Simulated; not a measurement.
# Ta: ground-state runs

What state does Ta reach in the cell shown? Runs: ground state; atom 1 (Ta) replaced by W. The session runs LAPW and PAW.

Method: DFT LDA, with the methods named in each step.

**1. The starting structure**

Symmetry: Im-3m, No. 229, cubic system. Conventional cell: a = 3.321 Å, b = 3.321 Å, c = 3.321 Å, α = 90.00°, β = 90.00°, γ = 90.00°. Ta (site symmetry m-3m) has 8 Ta at 2.88 Å as nearest neighbours.

As a file:

```
CELL_PARAMETERS angstrom
3.32144 0.00000 0.00000
0.00000 3.32144 0.00000
0.00000 0.00000 3.32144
ATOMIC_POSITIONS crystal
Ta 0.00000 0.00000 0.00000
Ta 0.50000 0.50000 0.50000
```

Atoms are numbered in the order of the input: Ta1, Ta2.

**2. Ground state, LAPW**

input.yaml

```yaml
crystal:
  lattice:
    - [3.3214398361, 0.0, 0.0]
    - [0.0, 3.3214398361, 0.0]
    - [0.0, 0.0, 3.3214398361]
  atoms:
    - { symbol: Ta, position: [0.0, 0.0, 0.0] }
    - { symbol: Ta, position: [0.5, 0.5, 0.5] }
kpoints:
  mp_grid: { grid: [8, 8, 8] }
scf:
  occupations: { method: fermi_dirac, width: 0.0816 }
hamiltonian:
  xc: lda
  pseudopotentials: { kind: all_electron, lapw: { basis_error: 0.001 } }
output:
  forces: true
  stress: true
  eigenvalues: true
```

On the command line:

```
$ dft run input.yaml --threads 1 --pin off --max-ram 2560MiB --backend cpu --events-out ev --progress --plain --runs-dir out
```

Output:

```text
LAPW: plane waves up to 8.227 Å⁻¹, error target 1.0e-3 eV per atom; small_component_spin mean_spin; Ta in spheres of 1.438 Å, 37 of its electrons in bands, Dirac shells []
Engine: dft
Pseudopotentials: kind: all_electron
Pseudopotential: Ta, LAPW, valence charge 37, Koelling and Harmon's equation, gaussian nucleus
Functional definition: SPW92
  exchange = slater_x
  correlation = pw_c
Crystal: 2 atoms, lattice volume = 36.642 Å³
Basis set: ecut = 257.86328814206735 eV, 341 PW (Γ), exchange–correlation at level 2
Bands: 45, of which v1, the nominal top of the filled ones, is band 37 counted from 1 (36 counted from 0)
Symmetry: 96 space group operations
Space group: Im-3m (ITA 229), of the structure as read, at distance tolerance 3.3e-5 Å
k-points: 35 of 512
Non-local potential: Ta, projectors of the file, none
Initial density: superposition of atomic densities (chi_scale 0.1, normalization cell)
Initial wavefunctions: plane waves of lowest kinetic energy (no species holds an atomic orbital)
Functional: x = slater, c = lda
iter 1 solved again at ethr=1.98e-4 eV; its pass at ethr=1.00e-1 eV (dr2=1.47e-1 eV) is discarded
SCF iter   1: F=—  HF=-848639.538293 eV  |F-HF|=—  |Δ(HF+E_count)|=         —  Δρ=2.47e-2  dr2=1.48e-1  ethr=1.98e-4  ⟨swp⟩=2.8  Hψ=9824  notcnv=0
preconditioner: auto → Kerker (q_TF=auto, 3.067 Å⁻¹)  [metal: Δε(μ)=0.124 eV  Ē_g=23.560 eV  σ=0.082 eV  W_gap=0.36  n_scr=18 (ndim 8)  ℏωp=43.4 eV  f_vac=0.000  D(μ)=2.45/eV (n_scr^D=26)]
SCF iter   2: F=—  HF=-848639.265826 eV  |F-HF|=—  |Δ(HF+E_count)|=   2.72e-1  Δρ=1.22e-2  dr2=4.13e-2  ethr=1.98e-4  ⟨swp⟩=2.0  Hψ=4901  notcnv=0
SCF iter   3: F=—  HF=-848639.237495 eV  |F-HF|=—  |Δ(HF+E_count)|=   2.83e-2  Δρ=8.25e-3  dr2=2.17e-2  ethr=5.57e-5  ⟨swp⟩=2.0  Hψ=4676  notcnv=0
SCF iter   4: F=—  HF=-848639.228646 eV  |F-HF|=—  |Δ(HF+E_count)|=         —  Δρ=4.58e-3  dr2=7.97e-3  ethr=2.93e-5  ⟨swp⟩=2.0  Hψ=4676  notcnv=0
the basis was enlarged: its passes take 194.4 KiB over the memory plan, 1 of 1 planned eigensolver slots
iter 5 solved again at ethr=9.87e-7 eV; its pass at ethr=1.08e-5 eV (dr2=7.31e-4 eV) is discarded
SCF iter   5: F=—  HF=-848639.229474 eV  |F-HF|=—  |Δ(HF+E_count)|=   8.28e-4  Δρ=1.28e-3  dr2=7.30e-4  ethr=9.87e-7  ⟨swp⟩=2.0  Hψ=7848  notcnv=0
SCF iter   6: F=—  HF=-848639.229513 eV  |F-HF|=—  |Δ(HF+E_count)|=   3.91e-5  Δρ=3.00e-4  dr2=1.91e-5  ethr=9.87e-7  ⟨swp⟩=2.0  Hψ=4676  notcnv=0
SCF iter   7: F=—  HF=-848639.229514 eV  |F-HF|=—  |Δ(HF+E_count)|=   1.36e-6  Δρ=5.35e-5  dr2=5.40e-7  ethr=2.57e-8  ⟨swp⟩=2.0  Hψ=4676  notcnv=0
SCF iter   8: F=-848639.229514 eV  HF=-848639.229514 eV  |F-HF|=1.16e-9  |Δ(HF+E_count)|=   6.25e-8  Δρ=5.20e-6  dr2=3.04e-9  ethr=7.30e-10  ⟨swp⟩=2.0  Hψ=4676  notcnv=0
SCF 1 converged in 8 iterations: F = -848639.229514 eV  dr2 = 3.04e-9
SCF converged after 8 iterations
Free energy (F): -848639.229514 eV
Harris-Foulkes:  -848639.229514 eV  (|F-HF|=1.16e-9)
Internal energy: -848639.168191 eV  (E = F + TS)
E sigma→0 (E₀):  -848639.198853 eV
Entropy (-TS):   -0.061323 eV (-30.662 meV/atom)
Fermi energy:    23.999832 eV
--- Per-component energies (eV) ---
  E_band       = -3756.956761
  E_kinetic    = 947054.683777
  E_xc         = -16743.081843
  E_electrostatic = -1778950.770125  (all electrons and nuclei)
  E_smearing   = -0.061323  (= −TS)
  E_closure    = 0.000000  (closes the sum)
  E_atoms      = -848617.697876  (free atoms, spherical and without spin; not in F)
  Σ components = -848639.229514   (vs F -848639.229514, Δ=0.00e0)
  Basis errors (estimates in eV, not in F): energy 2.8e-4 per atom: plane waves 2.3e-4 (1.2e-4 summed), levels above the bands 7.8e-48, relativity 1.1e-8, radial functions 4.0e-5, core shells 1.1e-6; eigenvalues (radial functions only) 1.6e-6; not estimated: angular momenta, meshes, grids; target (lapw.basis_error) 1.0e-3; muffin-tin radii Ta 1.438 Å
--- Forces (eV/Å), atoms counted from 1 ---
  atom   1  Ta    -0.00000000    -0.00000000     0.00000000
  atom   2  Ta    -0.00000000    -0.00000000     0.00000000
  max |Σ_I F_I| component: 9.86e-30 eV/Å
--- Stress (GPa, compression-positive) ---
      -12.008878       0.000000       0.000000
        0.000000     -12.008878       0.000000
        0.000000       0.000000     -12.008878
  P = ⅓ Tr σ = -12.0089 GPa (-120.089 kbar)
--- Band table (eV; the first three rows and the last of 35) ---
  k-point 0: bands = ["-191.6208", "-191.6208", "-191.6208", "-191.6208", "-191.6023", "-191.6023", "-191.6023", "-191.6023", "-191.6023", "-191.6023", "-43.1209", "-42.9325", "-9.8649", "-9.8649", "-9.8649", "-9.0810", "-9.0810", "-9.0810", "5.0584", "5.0646", "5.0646", "5.0646", "5.0789", "5.0789", "5.0789", "5.1116", "5.1116", "5.1116", "5.1299", "5.1299", "5.1299", "5.1639", "16.1975", "20.2931", "20.2931", "24.6747", "24.6747", "24.6747", "27.8672", "27.8672", "30.6432", "30.6432", "30.6432", "32.5171", "32.5171"]
  k-point 1: bands = ["-191.6208", "-191.6208", "-191.6208", "-191.6208", "-191.6023", "-191.6023", "-191.6023", "-191.6023", "-191.6023", "-191.6023", "-43.1128", "-42.9387", "-9.8650", "-9.8341", "-9.8341", "-9.1438", "-9.1097", "-9.1097", "5.0619", "5.0665", "5.0677", "5.0677", "5.0777", "5.0802", "5.0802", "5.1084", "5.1105", "5.1105", "5.1267", "5.1281", "5.1281", "5.1594", "16.5382", "20.4766", "20.5466", "24.6326", "24.6326", "24.8370", "27.3200", "28.0572", "29.1720", "29.1720", "30.2932", "31.4493", "34.3612"]
  k-point 2: bands = ["-191.6208", "-191.6208", "-191.6208", "-191.6208", "-191.6023", "-191.6023", "-191.6023", "-191.6023", "-191.6023", "-191.6023", "-43.0901", "-42.9568", "-9.8529", "-9.7468", "-9.7468", "-9.3061", "-9.1919", "-9.1919", "5.0721", "5.0721", "5.0756", "5.0763", "5.0763", "5.0840", "5.0840", "5.1001", "5.1076", "5.1076", "5.1181", "5.1229", "5.1229", "5.1467", "17.4970", "21.0212", "21.0966", "24.5943", "24.5943", "25.3158", "26.0287", "27.4443", "27.4443", "28.5387", "29.3950", "29.6787", "37.1827"]
  k-point 34: bands = ["-191.6208", "-191.6208", "-191.6208", "-191.6208", "-191.6023", "-191.6023", "-191.6023", "-191.6023", "-191.6023", "-191.6023", "-43.0059", "-43.0059", "-9.6454", "-9.6454", "-9.6454", "-9.6454", "-9.6454", "-9.6454", "5.0873", "5.0873", "5.0873", "5.0873", "5.0873", "5.0873", "5.1045", "5.1045", "5.1057", "5.1057", "5.1057", "5.1057", "5.1057", "5.1057", "22.8065", "22.8065", "22.8065", "22.8065", "22.8065", "22.8065", "28.8975", "28.8975", "28.8975", "28.8975", "30.7901", "30.7901", "36.6360"]
```

Run time: 13 s. Hardware: 1 thread of Arm Neoverse V2, shared host; peak memory 0.32 GiB.

Read from it: pressure -12.01 GPa; no gap.

**3. Atom 1 (Ta) replaced by W, LAPW**

input.yaml, as its differences from that of step 2:

```diff
@@ -6,3 +6,3 @@
   atoms:
-    - { symbol: Ta, position: [0.0, 0.0, 0.0] }
+    - { symbol: W, position: [0.0, 0.0, 0.0] }
     - { symbol: Ta, position: [0.5, 0.5, 0.5] }
```

On the command line:

```
$ dft run input.yaml --threads 1 --pin off --max-ram 2560MiB --backend cpu --events-out ev --progress --plain --runs-dir out
```

Output:

```text
LAPW: plane waves up to 8.177 Å⁻¹, error target 1.0e-3 eV per atom; small_component_spin mean_spin; Ta in spheres of 1.445 Å, 37 of its electrons in bands, Dirac shells []; W in spheres of 1.432 Å, 38 of its electrons in bands, Dirac shells []
[... 2 set-up lines as earlier in the session ...]
Pseudopotential: W, LAPW, valence charge 38, Koelling and Harmon's equation, gaussian nucleus
[... 4 set-up lines as earlier in the session ...]
Crystal: 2 atoms, lattice volume = 36.642 Å³
Basis set: ecut = 254.76622640213859 eV, 341 PW (Γ), exchange–correlation at level 2
Bands: 45, of which v1, the nominal top of the filled ones, is band 38 counted from 1 (37 counted from 0)
Symmetry: 48 space group operations
Space group: Pm-3m (ITA 221), of the structure as read, at distance tolerance 3.3e-5 Å
k-points: 35 of 512
Non-local potential: W, projectors of the file, none
[... 1 set-up line as earlier in the session ...]
Initial density: superposition of atomic densities (chi_scale 0.1, normalization cell, long waves kept (reshape's long-wave potential 0.00 eV rms))
[... 2 set-up lines as earlier in the session ...]
iter 1 solved again at ethr=2.55e-4 eV; its pass at ethr=1.00e-1 eV (dr2=1.91e-1 eV) is discarded
SCF iter   1: F=—  HF=-863267.292383 eV  |F-HF|=—  |Δ(HF+E_count)|=         —  Δρ=2.84e-2  dr2=1.92e-1  ethr=2.55e-4  ⟨swp⟩=2.8  Hψ=9772  notcnv=0
preconditioner: auto → Kerker (q_TF=auto, 3.074 Å⁻¹)  [metal: Δε(μ)=0.101 eV  Ē_g=25.855 eV  σ=0.082 eV  W_gap=0.30  n_scr=18 (ndim 8)  ℏωp=43.8 eV  f_vac=0.000  D(μ)=1.61/eV (n_scr^D=18)]
SCF iter   2: F=—  HF=-863266.941020 eV  |F-HF|=—  |Δ(HF+E_count)|=   3.51e-1  Δρ=1.45e-2  dr2=7.12e-2  ethr=2.55e-4  ⟨swp⟩=2.0  Hψ=4922  notcnv=0
SCF iter   3: F=—  HF=-863266.907197 eV  |F-HF|=—  |Δ(HF+E_count)|=   3.38e-2  Δρ=8.97e-3  dr2=2.35e-2  ethr=9.50e-5  ⟨swp⟩=2.0  Hψ=4684  notcnv=0
SCF iter   4: F=—  HF=-863266.898844 eV  |F-HF|=—  |Δ(HF+E_count)|=         —  Δρ=5.54e-3  dr2=1.39e-2  ethr=3.13e-5  ⟨swp⟩=2.0  Hψ=4684  notcnv=0
the basis was enlarged: its passes take 465.3 KiB over the memory plan, 1 of 1 planned eigensolver slots
SCF iter   5: F=—  HF=-863266.900172 eV  |F-HF|=—  |Δ(HF+E_count)|=   1.33e-3  Δρ=2.91e-3  dr2=3.69e-3  ethr=1.86e-5  ⟨swp⟩=2.0  Hψ=4567  notcnv=0
SCF iter   6: F=—  HF=-863266.899164 eV  |F-HF|=—  |Δ(HF+E_count)|=   1.01e-3  Δρ=1.36e-3  dr2=9.31e-4  ethr=4.92e-6  ⟨swp⟩=2.0  Hψ=4684  notcnv=0
iter 7 solved again at ethr=6.30e-8 eV; its pass at ethr=1.24e-6 eV (dr2=4.72e-5 eV) is discarded
SCF iter   7: F=—  HF=-863266.899145 eV  |F-HF|=—  |Δ(HF+E_count)|=   1.92e-5  Δρ=4.23e-4  dr2=4.72e-5  ethr=6.30e-8  ⟨swp⟩=2.0  Hψ=7898  notcnv=0
SCF iter   8: F=—  HF=-863266.899115 eV  |F-HF|=—  |Δ(HF+E_count)|=   3.01e-5  Δρ=2.72e-4  dr2=1.73e-5  ethr=6.29e-8  ⟨swp⟩=2.0  Hψ=4684  notcnv=0
SCF iter   9: F=—  HF=-863266.899115 eV  |F-HF|=—  |Δ(HF+E_count)|=   5.85e-7  Δρ=7.92e-5  dr2=1.75e-6  ethr=2.31e-8  ⟨swp⟩=2.0  Hψ=4684  notcnv=0
SCF iter  10: F=-863266.899115 eV  HF=-863266.899115 eV  |F-HF|=3.32e-8  |Δ(HF+E_count)|=   1.32e-7  Δρ=1.28e-5  dr2=7.02e-8  ethr=2.33e-9  ⟨swp⟩=2.0  Hψ=4684  notcnv=0
SCF 1 converged in 10 iterations: F = -863266.899115 eV  dr2 = 7.02e-8
SCF converged after 10 iterations
Free energy (F): -863266.899115 eV
Harris-Foulkes:  -863266.899115 eV  (|F-HF|=3.32e-8)
Internal energy: -863266.862166 eV  (E = F + TS)
E sigma→0 (E₀):  -863266.880641 eV
Entropy (-TS):   -0.036949 eV (-18.475 meV/atom)
Fermi energy:    23.936938 eV
--- Per-component energies (eV) ---
  E_band       = -4072.815435
  E_kinetic    = 964980.675786
  E_xc         = -16945.231961
  E_electrostatic = -1811302.305991  (all electrons and nuclei)
  E_smearing   = -0.036949  (= −TS)
  E_closure    = 0.000000  (closes the sum)
  E_atoms      = -863243.629811  (free atoms, spherical and without spin; not in F)
  Σ components = -863266.899115   (vs F -863266.899115, Δ=0.00e0)
  Basis errors (estimates in eV, not in F): energy 2.7e-4 per atom: plane waves 2.3e-4 (1.2e-4 summed), levels above the bands 5.2e-46, relativity 1.0e-8, radial functions 4.5e-5, core shells 1.0e-6; eigenvalues (radial functions only) 2.2e-6; not estimated: angular momenta, meshes, grids; target (lapw.basis_error) 1.0e-3; muffin-tin radii Ta 1.445 Å, W 1.432 Å
--- Forces (eV/Å), atoms counted from 1 ---
  atom   1  W     -0.00000000     0.00000000     0.00000000
  atom   2  Ta    -0.00000000     0.00000000    -0.00000000
  max |Σ_I F_I| component: 1.12e-29 eV/Å
--- Stress (GPa, compression-positive) ---
      -26.481070       0.000000       0.000000
        0.000000     -26.481070       0.000000
        0.000000       0.000000     -26.481070
  P = ⅓ Tr σ = -26.4811 GPa (-264.811 kbar)
--- Band table (eV; the first three rows and the last of 35) ---
  k-point 0: bands = ["-208.1463", "-208.1463", "-208.1075", "-208.1075", "-208.1075", "-191.9487", "-191.9487", "-191.9250", "-191.9250", "-191.9250", "-49.3663", "-43.3350", "-13.5444", "-13.5444", "-13.5444", "-9.7181", "-9.7181", "-9.7181", "-3.7246", "-3.7246", "-3.7246", "-3.7057", "-3.7057", "-3.7057", "-3.6780", "4.7700", "4.7700", "4.7700", "4.7769", "4.7769", "4.7769", "4.7961", "15.9322", "19.9849", "19.9849", "24.0036", "24.0036", "24.0036", "27.1119", "27.1119", "29.7250", "29.7250", "29.7250", "32.1096", "32.1096"]
  k-point 1: bands = ["-208.1463", "-208.1463", "-208.1075", "-208.1075", "-208.1075", "-191.9487", "-191.9487", "-191.9250", "-191.9250", "-191.9250", "-49.3655", "-43.3342", "-13.5607", "-13.5394", "-13.5394", "-9.7532", "-9.7211", "-9.7211", "-3.7256", "-3.7246", "-3.7246", "-3.7059", "-3.7055", "-3.7055", "-3.6781", "4.7679", "4.7701", "4.7701", "4.7763", "4.7776", "4.7776", "4.7956", "16.2619", "20.1606", "20.2229", "23.9684", "23.9684", "24.1535", "26.6318", "27.2782", "28.4586", "28.4586", "29.4134", "30.9958", "33.7451"]
  k-point 2: bands = ["-208.1463", "-208.1463", "-208.1075", "-208.1075", "-208.1075", "-191.9487", "-191.9487", "-191.9250", "-191.9250", "-191.9250", "-49.3638", "-43.3322", "-13.5997", "-13.5272", "-13.5272", "-9.8370", "-9.7284", "-9.7284", "-3.7278", "-3.7247", "-3.7247", "-3.7063", "-3.7048", "-3.7048", "-3.6784", "4.7630", "4.7702", "4.7702", "4.7748", "4.7797", "4.7797", "4.7943", "17.1935", "20.6804", "20.7394", "23.9368", "23.9368", "24.5899", "25.4682", "26.8389", "26.8389", "27.6507", "28.6110", "29.2034", "36.4510"]
  k-point 34: bands = ["-208.1463", "-208.1463", "-208.1075", "-208.1075", "-208.1075", "-191.9487", "-191.9487", "-191.9250", "-191.9250", "-191.9250", "-49.3526", "-43.3154", "-13.6307", "-13.6307", "-13.6307", "-9.9140", "-9.9140", "-9.9140", "-3.7286", "-3.7286", "-3.7286", "-3.7025", "-3.7025", "-3.7025", "-3.6798", "4.7628", "4.7628", "4.7628", "4.7851", "4.7851", "4.7851", "4.7892", "22.2048", "22.2048", "22.2048", "22.4848", "22.4848", "22.4848", "27.2925", "27.2925", "28.7084", "28.7084", "29.7232", "30.7563", "35.5784"]
```

Wall time 17 s (1 thread of Arm Neoverse V2, shared host); peak memory 0.35 GiB.

This run gives: pressure -26.48 GPa; no gap.

**4. Atom 1 (Ta) replaced by W, PAW**

input.yaml, as its differences from that of step 3:

```diff
@@ -14,3 +14,3 @@
   xc: lda
-  pseudopotentials: { kind: all_electron, lapw: { basis_error: 0.001 } }
+  pseudopotentials: { kind: paw }
 output:
```

On the command line:

```
$ dft run input.yaml --threads 1 --pin off --max-ram 2560MiB --backend cpu --events-out ev --progress --plain --runs-dir out
```

Output:

```text
[... 1 set-up line as earlier in the session ...]
Pseudopotentials: kind: paw
Pseudopotential: W, paw, valence charge 14, recommended cutoff 420 eV (normal)
Pseudopotential: Ta, paw, valence charge 13, recommended cutoff 420 eV (normal)
[... 3 set-up lines as earlier in the session ...]
Crystal: 2 atoms, lattice volume = 36.642 Å³
Basis set: ecut = 420 eV, 739 PW (Γ)
Bands: 18, of which v1, the nominal top of the filled ones, is band 14 counted from 1 (13 counted from 0)
[... 2 set-up lines as earlier in the session ...]
k-points: 35 of 512
Non-local potential: W, projectors of the file, l = 0: 3, l = 1: 2, l = 2: 2, l = 3: 1
Non-local potential: Ta, projectors of the file, l = 0: 3, l = 1: 2, l = 2: 2, l = 3: 1
PAW form: soft (Blöchl's): semilocal exchange-correlation on the pseudo side does not see the compensation charge
PAW frozen core: W, regenerated for the run's functional, and the local potential with it (the file was generated under x = pbe(κ = 0.804, μ = 0.2195149727645171), c = pbe(β = 0.06672455060314922))
PAW frozen core: Ta, regenerated for the run's functional, and the local potential with it (the file was generated under x = pbe(κ = 0.804, μ = 0.2195149727645171), c = pbe(β = 0.06672455060314922))
PAW one-centre angular grid: W, 590 points (default); XC on 64 Gauss nodes
PAW one-centre angular grid: Ta, 590 points (default); XC on 64 Gauss nodes
Initial density: superposition of atomic densities (neutral atoms: chi_scale 0, normalization atom), corrected by the library's trained network
Initial wavefunctions: pseudopotential atomic-orbital guess
[... 1 set-up line as earlier in the session ...]
SCF iter   1: F=—  HF=-19812.298349 eV  |F-HF|=—  |Δ(HF+E_count)|=         —  Δρ=8.68e-3  dr2=4.42e-2  ethr=1.77e-3  ⟨swp⟩=4.9  Hψ=2688  notcnv=0
preconditioner: auto → none  [metal: Δε(μ)=0.024 eV  Ē_g=5.017 eV  σ=0.082 eV  W_gap=0.07  n_scr=6 (ndim 8)  ℏωp=20.3 eV  f_vac=0.000  D(μ)=1.72/eV (n_scr^D=18)  sad-step TF]
SCF iter   2: F=—  HF=-19812.294968 eV  |F-HF|=—  |Δ(HF+E_count)|=   3.38e-3  Δρ=6.13e-3  dr2=2.47e-2  ethr=1.64e-4  ⟨swp⟩=1.0  Hψ=911  notcnv=0
SCF iter   3: F=—  HF=-19812.290278 eV  |F-HF|=—  |Δ(HF+E_count)|=   4.69e-3  Δρ=5.44e-4  dr2=6.69e-5  ethr=9.13e-5  ⟨swp⟩=2.1  Hψ=787  notcnv=0
SCF iter   4: F=—  HF=-19812.290271 eV  |F-HF|=—  |Δ(HF+E_count)|=   7.06e-6  Δρ=8.56e-5  dr2=2.40e-6  ethr=2.48e-7  ⟨swp⟩=2.2  Hψ=888  notcnv=0
iter 5 did not close the SCF: its close was put off for the readings that it lacked (scf_convergence_deferred on its scf_iter line)
SCF iter   5: F=-19812.290271 eV  HF=-19812.290271 eV  |F-HF|=8.55e-8  |Δ(HF+E_count)|=   1.22e-7  Δρ=1.22e-5  dr2=8.99e-8  ethr=8.89e-9  ⟨swp⟩=2.2  Hψ=884  notcnv=0
SCF iter   6: F=-19812.290271 eV  HF=-19812.290271 eV  |F-HF|=1.27e-10  |Δ(HF+E_count)|=   1.87e-8  Δρ=1.17e-6  dr2=2.50e-10  ethr=3.33e-10  ⟨swp⟩=2.4  Hψ=2242  notcnv=0
the search or the solves at the SCF's close seem to have found levels that the self-consistency loop had missed (the run counts 1). By its estimate they hold under 1e-12 electrons; where the run keeps them, the occupations were computed again with them
SCF 1 converged in 6 iterations: F = -19812.290271 eV  dr2 = 2.50e-10
SCF converged after 6 iterations
Free energy (F): -19812.290271 eV
Harris-Foulkes:  -19812.290271 eV  (|F-HF|=1.27e-10)
Internal energy: -19812.253298 eV  (E = F + TS)
E sigma→0 (E₀):  -19812.271785 eV
Entropy (-TS):   -0.036973 eV (-18.486 meV/atom)
Fermi energy:    18.076402 eV
--- Per-component energies (eV) ---
  E_band       = -245.431905
  E_kinetic    = 809.754990
  E_local      = -1274.085935  (includes V_loc(G=0)·N_el)
  E_nonlocal   = 26.429547
  E_hartree    = 439.748411
  E_xc         = -479.125097
  E_vxc        = -439.516353  (∫ρ·V_xc dr)
  E_paw        = -16457.880926  (= ΣΔE_a)
  E_vpaw       = -247.511267  (= ΣTr[D̂ρ^β])
  E_aug_tail   = 0.000079  (compensation charges beyond the density's cutoff)
  E_ewald      = -2877.636423
  E_core_change = 0.542056  (= ΣΔE_core)
  E_smearing   = -0.036973  (= −TS)
  E_closure    = -0.000000  (closes the sum)
  Σ components = -19812.290271   (vs F -19812.290271, Δ=0.00e0)
--- Forces (eV/Å), atoms counted from 1 ---
  atom   1  W     -0.00000000    -0.00000000     0.00000000
  atom   2  Ta     0.00000000    -0.00000000     0.00000000
  max |Σ_I F_I| component: 2.22e-29 eV/Å
--- Stress (GPa, compression-positive) ---
      -26.559701       0.000000       0.000000
       -0.000000     -26.559701       0.000000
        0.000000      -0.000000     -26.559701
  P = ⅓ Tr σ = -26.5597 GPa (-265.597 kbar)
--- Band table (eV; the first three rows and the last of 35) ---
  k-point 0: bands = ["-55.2386", "-49.2017", "-19.4061", "-19.4061", "-19.4061", "-15.5768", "-15.5768", "-15.5768", "10.0734", "14.1249", "14.1249", "18.1453", "18.1453", "18.1453", "21.2524", "21.2524", "23.8655", "23.8655"]
  k-point 1: bands = ["-55.2379", "-49.2009", "-19.4225", "-19.4012", "-19.4012", "-15.6119", "-15.5799", "-15.5799", "10.4027", "14.3003", "14.3627", "18.1099", "18.1099", "18.2951", "20.7724", "21.4186", "22.5998", "22.5998"]
  k-point 2: bands = ["-55.2361", "-49.1990", "-19.4617", "-19.3893", "-19.3893", "-15.6960", "-15.5874", "-15.5874", "11.3331", "14.8194", "14.8784", "18.0776", "18.0776", "18.7311", "19.6085", "20.9799", "20.9799", "21.7907"]
  k-point 34: bands = ["-55.2248", "-49.1821", "-19.4930", "-19.4930", "-19.4930", "-15.7732", "-15.7732", "-15.7732", "16.3427", "16.3427", "16.3427", "16.6252", "16.6252", "16.6252", "21.4316", "21.4316", "22.8492", "22.8492"]
```

Wall time 1.5 s (1 thread of Arm Neoverse V2, shared host); peak memory 0.3 GiB.

Read from it: pressure -26.56 GPa; no gap.

**5. Outcome**

| quantity | value |
| --- | --- |
| ground state (LAPW) | pressure -12.01 GPa; gap none |
| atom 1 (Ta) replaced by W (LAPW) | pressure -26.48 GPa; gap none |
| atom 1 (Ta) replaced by W (PAW) | pressure -26.56 GPa; gap none |

**Reading.** Bands cross the Fermi level: the crystal is a metal at this level. Spin-orbit coupling is left out, though the cell holds Ta.
